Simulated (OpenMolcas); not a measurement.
# C2H5I (iodoethane), step by step

Wanted: the energy (HF/ANO-RCC-MB), then a single-point energy (CASSCF(4,4)/ANO-RCC-VDZ), then a single-point energy (CASPT2(4,4)/ANO-RCC-VDZ) of C2H5I (iodoethane). 

Program for the calculation: OpenMolcas 26.06.

**1. Starting point**

The species is C2H5I (8 atoms), meant as a singlet with charge 0. As SMILES, `CCI`. The coordinates come from a GFN2-xTB relaxation.

Bond lengths: C1–C2 1.511 Å, C2–I3 2.167 Å, C1–H4 1.090 Å, C1–H5 1.088 Å, C1–H6 1.088 Å, C2–H7 1.087 Å, C2–H8 1.087 Å. Some angles: C1–C2–I3 112.0°, C1–C2–H7 111.6°, C1–C2–H8 111.6°, I3–C2–H7 105.9°, I3–C2–H8 105.9°, C2–C1–H4 109.2°, C2–C1–H5 111.1°, C2–C1–H6 111.1°, H7–C2–H8 109.5°, H4–C1–H5 108.3°.

**2. A single-point energy at HF/ANO-RCC-MB (DKH2) (run 1)**

File step1.inp:

```
* C2H5I Hartree-Fock

&GATEWAY
 Coord
 8
 angstrom
 C       -0.500830       0.581230      -0.300080
 C        0.256810      -0.636100       0.176250
 I        2.132920      -0.104820       1.120740
 H       -1.433060       0.263380      -0.766050
 H        0.076020       1.139220      -1.034500
 H       -0.740420       1.243290       0.529570
 H        0.513950      -1.295270      -0.648390
 H       -0.305390      -1.190930       0.922480
 Basis
 ANO-RCC-MB
 Group
 NoSym

&SEWARD

&SCF
 PrOrbitals
 0
```

Command:

```
$ export MOLCAS_MEM=1860
$ pymolcas step1.inp > step1.log
```

The log of the run (excerpt; [...] marks lines left out):

```text
--- Start Module: gateway ---
[...]
--- Stop Module: gateway /rc=_RC_ALL_IS_WELL_ ---
--- Start Module: seward ---
[...]
      Basis functions           42
--- Stop Module: seward /rc=_RC_ALL_IS_WELL_ ---
[...]
--- Start Module: scf ---
[...]
       Convergence after   9 Iterations
[...]
::    Total SCF energy                              -7189.4189207500
[...]
      Total spin, S                                     0.0000000000
[...]
      Total electronic charge=   70.000000
      Total            charge=   -0.000000
[...]
      Dipole Moment (debye):
      Origin of the operator (angstrom)=    1.7048   -0.0885    0.8961
                   X= -1.6940E+00               Y= -3.4509E-01               Z= -8.6155E-01           Total=  1.9316E+00
      Quadrupole Moment (debye*angstrom):
[...]
--- Stop Module: scf /rc=_RC_ALL_IS_WELL_ ---
[...]
```

Run time: 4.2 s. Hardware: 1 thread of Arm Neoverse V2, shared host; peak memory 0.41 GiB.

**3. The energy at CASSCF(4,4)/ANO-RCC-VDZ (DKH2, RICD fitting) (run 2)**

File step2.inp:

```
* C2H5I CASSCF
&GATEWAY
Coord
8
angstrom
C       -0.500830       0.581230      -0.300080
C        0.256810      -0.636100       0.176250
I        2.132920      -0.104820       1.120740
H       -1.433060       0.263380      -0.766050
H        0.076020       1.139220      -1.034500
H       -0.740420       1.243290       0.529570
H        0.513950      -1.295270      -0.648390
H       -0.305390      -1.190930       0.922480
Basis = ANO-RCC-MB
Group = NoSym
&SEWARD
&RASSCF
FileOrb = $CurrDir/step1.ScfOrb
Alter = 4
1 27 34
1 30 35
1 36 38
1 37 41
Spin = 1
Nactel = 4 0 0
Inactive = 33
Ras2 = 4
OrbListing = Nothing
>>> COPY $Project.RunFile RUNFIL1
>>> COPY $Project.RasOrb INPORB
&GATEWAY
Coord
8
angstrom
C       -0.500830       0.581230      -0.300080
C        0.256810      -0.636100       0.176250
I        2.132920      -0.104820       1.120740
H       -1.433060       0.263380      -0.766050
H        0.076020       1.139220      -1.034500
H       -0.740420       1.243290       0.529570
H        0.513950      -1.295270      -0.648390
H       -0.305390      -1.190930       0.922480
Basis = ANO-RCC-VDZ
Group = NoSym
RICD
&SEWARD
>>> COPY $Project.RunFile RUNFIL2
&EXPBAS
&RASSCF
FileOrb = $Project.ExpOrb
Spin = 1
Nactel = 4 0 0
Inactive = 33
Ras2 = 4
OrbListing = Nothing
OrbAppear = Compact
```

Command:

```
$ export MOLCAS_MEM=1860
$ pymolcas step2.inp > step2.log
```

The log of the run (excerpt; [...] marks lines left out):

```text
--- Start Module: gateway ---
[...]
--- Stop Module: gateway /rc=_RC_ALL_IS_WELL_ ---
[...]
      Basis functions           42
[...]
      Number of active orbitals                  4
[...]
      Spin quantum number                      0.0
[...]
      Active orbitals                            4
[...]
      Number of CSFs                            20
[...]
      Number of root(s) required                 1
[...]
 ###    WARNING: Large orbital rotation.                                     ###
 ###############################################################################
      Molecular orbital  34 of symmetry 1 MO space 2  weight is    0.302592
[...]
      Convergence after 15 iterations
[...]
      printout of CI-coefficients larger than  0.05 for root  1
      energy=   -7189.447509
      conf/sym  1111     Coeff  Weight
             1  2200  -0.99111 0.98230
            10  udud  -0.09322 0.00869
      Natural orbitals and occupation numbers for root  1
      sym 1:   1.981677   1.982774   0.018190   0.017359
      ************************************************************************************************************************
      *                                                    Final results                                                     *
[...]
::    RASSCF root number  1 Total energy:  -7189.44750875
[...]
      Basis functions           59
[...]
--- Start Module: expbas ---
[...]
--- Stop Module: expbas /rc=_RC_ALL_IS_WELL_ ---
--- Start Module: rasscf ---
[...]
      Convergence after 12 iterations
[...]
      Natural orbitals and occupation numbers for root  1
      sym 1:   1.981048   1.981930   0.018914   0.018108
      ************************************************************************************************************************
      *                                                    Final results                                                     *
[...]
::    RASSCF root number  1 Total energy:  -7189.53979872
[...]
      Total electronic charge=   70.000000
      Total            charge=   -0.000000
[...]
      Dipole Moment (debye):
      Origin of the operator (angstrom)=    1.7048   -0.0885    0.8961
                   X= -2.1974E+00               Y= -3.8709E-01               Z= -1.1118E+00           Total=  2.4929E+00
      Quadrupole Moment (debye*angstrom):
[...]
--- Stop Module: rasscf /rc=_RC_ALL_IS_WELL_ ---
[...]
```

Run time: 11 s. Hardware: 1 thread of Arm Neoverse V2, shared host; peak memory 0.41 GiB.

**4. A single-point energy at CASPT2(4,4)/ANO-RCC-VDZ (DKH2, RICD fitting, ipea shift 0.25 Eh, pt2 variant SS) (run 3)**

File step3.inp:

```
&GATEWAY
  Coord
  8
  angstrom
  C       -0.500830       0.581230      -0.300080
  C        0.256810      -0.636100       0.176250
  I        2.132920      -0.104820       1.120740
  H       -1.433060       0.263380      -0.766050
  H        0.076020       1.139220      -1.034500
  H       -0.740420       1.243290       0.529570
  H        0.513950      -1.295270      -0.648390
  H       -0.305390      -1.190930       0.922480
  Basis=ANO-RCC-VDZ
  Group=NoSym
  RICD

&SEWARD

&RASSCF
  FileOrb=$CurrDir/step2.RasOrb
  Spin=1
  Nactel=4 0 0
  Inactive=33
  Ras2=4
  OrbListing=Nothing
  OrbAppear=Compact

&CASPT2
  Imaginary=0.2
```

Command:

```
$ export MOLCAS_MEM=1860
$ pymolcas step3.inp > step3.log
```

The log of the run (excerpt; [...] marks lines left out):

```text
--- Start Module: gateway ---
[...]
--- Stop Module: gateway /rc=_RC_ALL_IS_WELL_ ---
[...]
      Basis functions           59
[...]
--- Start Module: rasscf ---
[...]
      Number of active orbitals                  4
[...]
      Spin quantum number                      0.0
[...]
      Active orbitals                            4
[...]
      Number of CSFs                            20
[...]
      Number of root(s) required                 1
[...]
      Convergence after  4 iterations
[...]
      printout of CI-coefficients larger than  0.05 for root  1
      energy=   -7189.539799
      conf/sym  1111     Coeff  Weight
             1  2200  -0.99074 0.98157
            10  udud  -0.08625 0.00744
            12  0220   0.05237 0.00274
      Natural orbitals and occupation numbers for root  1
      sym 1:   1.981048   1.981930   0.018914   0.018108
      ************************************************************************************************************************
      *                                                    Final results                                                     *
[...]
::    RASSCF root number  1 Total energy:  -7189.53979872
[...]
      Total electronic charge=   70.000000
      Total            charge=   -0.000000
[...]
      Dipole Moment (debye):
      Origin of the operator (angstrom)=    1.7048   -0.0885    0.8961
                   X= -2.1975E+00               Y= -3.8710E-01               Z= -1.1119E+00           Total=  2.4930E+00
      Quadrupole Moment (debye*angstrom):
[...]
--- Stop Module: rasscf /rc=_RC_ALL_IS_WELL_ ---
--- Start Module: caspt2 ---
[...]
      E2 (Variational):          -0.1903183098
      Total energy:           -7189.7301170290
[...]
      Reference weight:           0.92643
[...]
::    CASPT2 Root  1     Total energy:  -7189.73011703
[...]
--- Stop Module: caspt2 /rc=_RC_ALL_IS_WELL_ ---
[...]
```

Run time: 6.6 s. Hardware: 1 thread of Arm Neoverse V2, shared host; peak memory 0.33 GiB.

**5. Summary of results**

```
                                                      quantity           value
                            run 1, HF/ANO-RCC-MB: total energy  -7189.41892 Eh
                           run 1, HF/ANO-RCC-MB: dipole moment          1.93 D
                             run 1, HF/ANO-RCC-MB: HOMO energy       -10.14 eV
                             run 1, HF/ANO-RCC-MB: LUMO energy         3.62 eV
                           run 1, HF/ANO-RCC-MB: HOMO–LUMO gap        13.76 eV
                  run 2, CASSCF(4,4)/ANO-RCC-VDZ: total energy  -7189.53980 Eh
run 2, CASSCF(4,4)/ANO-RCC-VDZ: dipole moment (CASSCF density)          2.49 D
                  run 3, CASPT2(4,4)/ANO-RCC-VDZ: total energy  -7189.73012 Eh
run 3, CASPT2(4,4)/ANO-RCC-VDZ: dipole moment (CASSCF density)          2.49 D
```
